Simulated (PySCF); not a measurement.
**From one method to the next for NiF4**

What do other methods print for NiF4?

The runs use PySCF 2.14.0; each script names its method and basis.

1 further run of the same task is left out (it didn't finish).

**1. Starting geometry**

NiF4: 5 atoms, charge 0, spin multiplicity 1.

Bond lengths: Ni1–F2 1.723 Å, Ni1–F3 1.723 Å, Ni1–F4 1.694 Å, Ni1–F5 1.694 Å. Angles: F2–Ni1–F3 156.5°, F2–Ni1–F4 97.4°, F2–Ni1–F5 97.4°, F3–Ni1–F4 97.4°, F3–Ni1–F5 97.4°, F4–Ni1–F5 102.1°.

Coordinates:

```
Ni    0.0000    0.0000   -0.2025
F     0.0000    1.6872   -0.5537
F     0.0000   -1.6872   -0.5537
F     1.3180    0.0000    0.8624
F    -1.3180    0.0000    0.8624
```

**2. Base script**

input.py reads:

```python
from pyscf import gto, scf

mol = gto.M(
    atom='Ni 0 0 -0.2025; F 0 1.6872 -0.5537; F 0 -1.6872 -0.5537; F 1.318 0 0.8624; F -1.318 0 0.8624',
    basis='6-31g',
    charge=0,
    spin=0,
    symmetry=True,
    verbose=4,
)
mf = scf.RHF(mol)
mf = mf.newton()
mf.kernel()
mf.analyze()
print('orbital energies (hartree):', mf.mo_energy[..., max(0, mol.nelec[1]-3):mol.nelec[0]+3].round(4))
```

Command:

```console
OMP_NUM_THREADS=1 python input.py
```

The program printed:

```text
PySCF version 2.14.0

[INPUT] verbose = 4
[INPUT] num. atoms = 5
[INPUT] num. electrons = 64
[INPUT] charge = 0
[INPUT] spin (= nelec alpha-beta = 2S) = 0
[INPUT] symmetry True subgroup None
[INPUT] Mole.unit = angstrom
[INPUT] Symbol           X                Y                Z      unit          X                Y                Z       unit  Magmom
[INPUT]  1 Ni     0.000000000000   0.000000000000  -0.202500000000 AA    0.000000000000   0.000000000000  -0.382669540224 Bohr   0.0
[INPUT]  2 F      0.000000000000   1.687200000000  -0.553700000000 AA    0.000000000000   3.188345917366  -1.046341355172 Bohr   0.0
[INPUT]  3 F      0.000000000000  -1.687200000000  -0.553700000000 AA    0.000000000000  -3.188345917366  -1.046341355172 Bohr   0.0
[INPUT]  4 F      1.318000000000   0.000000000000   0.862400000000 AA    2.490659032177   0.000000000000   1.629699809825 Bohr   0.0
[INPUT]  5 F     -1.318000000000   0.000000000000   0.862400000000 AA   -2.490659032177   0.000000000000   1.629699809825 Bohr   0.0

nuclear repulsion = 407.915086181425
point group symmetry = C2v
symmetry origin: [-6.93889390e-18 -2.77555756e-17 -3.34835848e-03]
symmetry axis x: [1. 0. 0.]
symmetry axis y: [ 0. -1.  0.]
symmetry axis z: [ 0.  0. -1.]
num. orbitals of irrep A1 = 27
num. orbitals of irrep A2 = 6
num. orbitals of irrep B1 = 15
num. orbitals of irrep B2 = 15
number of shells = 31
number of NR pGTOs = 178
number of NR cGTOs = 63
basis = 6-31g
ecp = {}
Freeze 0 electrons in irreps []
    64 free electrons in irreps A1 A2 B1 B2

******** <class 'pyscf.soscf.newton_ah.SecondOrderSymAdaptedRHF'> ********
method = SecondOrderSymAdaptedRHF
initial guess = minao
damping factor = 0
level_shift factor = 0
DIIS = <class 'pyscf.scf.diis.CDIIS'>
diis_start_cycle = 1
diis_space = 8
diis_damp = 0
SCF conv_tol = 1e-09
SCF conv_tol_grad = None
SCF max_cycles = 50
direct_scf = True
direct_scf_tol = 1e-13
******** <class 'pyscf.scf.hf_symm.SymAdaptedRHF'> Newton solver flags ********
SCF tol = 1e-09
conv_tol_grad = None
max. SCF cycles = 50
direct_scf = True
direct_scf_tol = 1e-13
max_cycle_inner = 12
max_stepsize = 0.05
ah_start_tol = 1e+09
ah_level_shift = 0
ah_conv_tol = 1e-12
ah_lindep = 1e-14
ah_start_cycle = 1
ah_max_cycle = 40
ah_grad_trust_region = 2.5
kf_interval = 4
kf_trust_region = 5
canonicalization = True
Set conv_tol_grad to 3.16228e-05
Initial guess from minao.
HOMO (A1) = 0.127666033719464  LUMO (B2) = 0.134259758243532  gap/eV = 0.17942
Initial guess E= -1882.45153531123  |g|= 6.75597
macro= 0  E= -1896.28620357115  delta_E= -13.8347  |g|= 6.62097  3 KF 15 JK
macro= 1  E= -1900.15903768355  delta_E= -3.87283  |g|= 4.98652  2 KF 14 JK
macro= 2  E= -1902.42910254857  delta_E= -2.27006  |g|= 1.90978  3 KF 15 JK
macro= 3  E= -1903.5483255979  delta_E= -1.11922  |g|= 1.01741  2 KF 14 JK
macro= 4  E= -1903.75483307456  delta_E= -0.206507  |g|= 0.0693625  4 KF 21 JK
macro= 5  E= -1903.76898271688  delta_E= -0.0141496  |g|= 0.0362984  3 KF 11 JK
macro= 6  E= -1903.77327168444  delta_E= -0.00428897  |g|= 0.0441893  2 KF 8 JK
macro= 7  E= -1903.774681263  delta_E= -0.00140958  |g|= 1.76914e-05  5 KF 19 JK
macro= 8  E= -1903.77468126299  delta_E= 6.82121e-12  |g|= 6.53398e-06  1 KF 2 JK
Canonicalize SCF orbitals
macro X = 9  E=-1903.77468126299  |g|= 6.53398e-06  total 26 KF 129 JK
converged SCF energy = -1903.77468126299
**** SCF Summaries ****
Total Energy =                       -1903.774681262989816
Nuclear Repulsion Energy =             407.915086181425409
One-electron Energy =                -3456.425166920450465
Two-electron Energy =                 1144.735399476034900
Two-electron Coulomb Energy =         1246.330760979567458
DFT Exchange-Correlation Energy =     -101.595361503532558
HOMO-LUMO gap [eV] =                     0.179424383333953
Wave-function symmetry = A1
occupancy for each irrep:     A1   A2   B1   B2
                              15    2    8    7
**** MO energy ****
MO #1 (A1 #1), energy= -305.985642300185 occ= 2
MO #2 (A1 #2), energy= -38.3113314650676 occ= 2
MO #3 (B2 #1), energy= -33.3586690146537 occ= 2
MO #4 (B1 #1), energy= -33.3372515806488 occ= 2
MO #5 (A1 #3), energy= -33.3194450150944 occ= 2
MO #6 (B2 #2), energy= -26.3631593027756 occ= 2
MO #7 (A1 #4), energy= -26.3631369404945 occ= 2
MO #8 (A1 #5), energy= -26.3529182144232 occ= 2
MO #9 (B1 #2), energy= -26.3528992716469 occ= 2
MO #10 (A1 #6), energy= -5.21409590527826 occ= 2
MO #11 (B2 #3), energy= -3.61406406730306 occ= 2
MO #12 (B1 #3), energy= -3.59807120975512 occ= 2
MO #13 (A1 #7), energy= -3.58413354792829 occ= 2
MO #14 (A1 #8), energy= -1.63001769438283 occ= 2
MO #15 (B2 #4), energy= -1.6128264048219 occ= 2
MO #16 (A1 #9), energy= -1.61105391021839 occ= 2
MO #17 (B1 #4), energy= -1.60857334734952 occ= 2
MO #18 (A1 #10), energy= -1.06730318862734 occ= 2
MO #19 (B1 #5), energy= -0.979938944297116 occ= 2
MO #20 (A1 #11), energy= -0.961935088019595 occ= 2
MO #21 (B2 #5), energy= -0.778494531365554 occ= 2
MO #22 (A1 #12), energy= -0.771630692610002 occ= 2
MO #23 (A2 #1), energy= -0.727674311228317 occ= 2
MO #24 (B2 #6), energy= -0.724388137998267 occ= 2
MO #25 (B1 #6), energy= -0.721804915074568 occ= 2
MO #26 (A1 #13), energy= -0.695889424490009 occ= 2
MO #27 (B1 #7), energy= -0.679986244906119 occ= 2
MO #28 (A1 #14), energy= -0.670753657649631 occ= 2
MO #29 (B1 #8), energy= -0.649065195049396 occ= 2
MO #30 (A1 #15), energy= -0.618216654064776 occ= 2
MO #31 (B2 #7), energy= -0.61484949597809 occ= 2
MO #32 (A2 #2), energy= -0.597964310807877 occ= 2
MO #33 (B2 #8), energy= -0.288887243385995 occ= 0
MO #34 (A2 #3), energy= -0.12994928916493 occ= 0
MO #35 (A1 #16), energy= 0.0508387691712872 occ= 0
MO #36 (B1 #9), energy= 0.123125112068332 occ= 0
MO #37 (A1 #17), energy= 0.145398641624277 occ= 0
MO #38 (B2 #9), energy= 0.153449619049723 occ= 0
MO #39 (A1 #18), energy= 0.270263418662914 occ= 0
MO #40 (B1 #10), energy= 0.397869081368876 occ= 0
MO #41 (A1 #19), energy= 0.476017564457678 occ= 0
MO #42 (B2 #10), energy= 0.551866168072531 occ= 0
MO #43 (A2 #4), energy= 1.30767272479309 occ= 0
MO #44 (A1 #20), energy= 1.35934807616516 occ= 0
MO #45 (B2 #11), energy= 1.36339300228101 occ= 0
MO #46 (B1 #11), energy= 1.52247771210484 occ= 0
MO #47 (A1 #21), energy= 1.54611381361778 occ= 0
MO #48 (B1 #12), energy= 1.55482933907267 occ= 0
MO #49 (A2 #5), energy= 1.59168333529323 occ= 0
MO #50 (B2 #12), energy= 1.59325011612131 occ= 0
MO #51 (A1 #22), energy= 1.60494683543431 occ= 0
MO #52 (A1 #23), energy= 1.66615603608049 occ= 0
MO #53 (B1 #13), energy= 1.67783450385499 occ= 0
MO #54 (B2 #13), energy= 1.69362831691749 occ= 0
MO #55 (A1 #24), energy= 1.81063666019069 occ= 0
MO #56 (B1 #14), energy= 1.8367249940691 occ= 0
MO #57 (A1 #25), energy= 2.04805329628481 occ= 0
MO #58 (B2 #14), energy= 2.09917234430528 occ= 0
MO #59 (A2 #6), energy= 2.13556922224268 occ= 0
MO #60 (A1 #26), energy= 2.54353173991839 occ= 0
MO #61 (B1 #15), energy= 2.57205052267451 occ= 0
MO #62 (B2 #15), energy= 2.59699212784283 occ= 0
MO #63 (A1 #27), energy= 2.672460657679 occ= 0
 ** Mulliken pop on meta-lowdin orthogonal AOs  **
 ** Mulliken pop  **
pop of  0 Ni 1s           2.00000
pop of  0 Ni 2s           1.99999
pop of  0 Ni 3s           1.99994
pop of  0 Ni 4s           0.32886
pop of  0 Ni 5s           0.02523
pop of  0 Ni 2px          2.00000
pop of  0 Ni 2py          2.00000
pop of  0 Ni 2pz          2.00000
pop of  0 Ni 3px          1.99976
pop of  0 Ni 3py          1.99960
pop of  0 Ni 3pz          1.99984
pop of  0 Ni 4px          0.02596
pop of  0 Ni 4py          0.02286
pop of  0 Ni 4pz          0.03287
pop of  0 Ni 5px          0.00401
pop of  0 Ni 5py          0.00274
pop of  0 Ni 5pz          0.00274
pop of  0 Ni 3dxy         0.28778
pop of  0 Ni 3dyz         1.18795
pop of  0 Ni 3dz^2        1.98434
pop of  0 Ni 3dxz         1.98352
pop of  0 Ni 3dx2-y2      1.97807
pop of  0 Ni 4dxy         0.00140
pop of  0 Ni 4dyz         0.00021
pop of  0 Ni 4dz^2        0.01220
pop of  0 Ni 4dxz         0.01116
pop of  0 Ni 4dx2-y2      0.01753
pop of  1 F 1s            1.99999
pop of  1 F 2s            1.95505
pop of  1 F 3s            0.00260
pop of  1 F 2px           1.94863
pop of  1 F 2py           1.68737
pop of  1 F 2pz           1.92987
pop of  1 F 3px           0.00111
pop of  1 F 3py           0.00539
pop of  1 F 3pz           0.00134
pop of  2 F 1s            1.99999
pop of  2 F 2s            1.95505
pop of  2 F 3s            0.00260
pop of  2 F 2px           1.94863
pop of  2 F 2py           1.68737
pop of  2 F 2pz           1.92987
pop of  2 F 3px           0.00111
pop of  2 F 3py           0.00539
pop of  2 F 3pz           0.00134
pop of  3 F 1s            1.99999
pop of  3 F 2s            1.95669
pop of  3 F 3s            0.00342
pop of  3 F 2px           1.98029
pop of  3 F 2py           1.58811
pop of  3 F 2pz           1.97808
pop of  3 F 3px           0.00228
pop of  3 F 3py           0.00348
pop of  3 F 3pz           0.00201
pop of  4 F 1s            1.99999
pop of  4 F 2s            1.95669
pop of  4 F 3s            0.00342
pop of  4 F 2px           1.98029
pop of  4 F 2py           1.58811
pop of  4 F 2pz           1.97808
pop of  4 F 3px           0.00228
pop of  4 F 3py           0.00348
pop of  4 F 3pz           0.00201
 ** Mulliken atomic charges  **
charge of    0Ni =      2.09145
charge of    1F =     -0.53137
charge of    2F =     -0.53137
charge of    3F =     -0.51435
charge of    4F =     -0.51435
Dipole moment(X, Y, Z, Debye): -0.00000, -0.00000, -2.50287
orbital energies (hartree): [-0.6182 -0.6148 -0.598  -0.2889 -0.1299  0.0508]
```

It took 3.9 s on 1 thread of Arm Neoverse N1, shared host; peak memory 0.13 GiB.

It gives: E(SCF) = -1903.774681 Eh, 9 macro-iterations, μ = 2.50 D.

(Continued in part 2 of 3.)
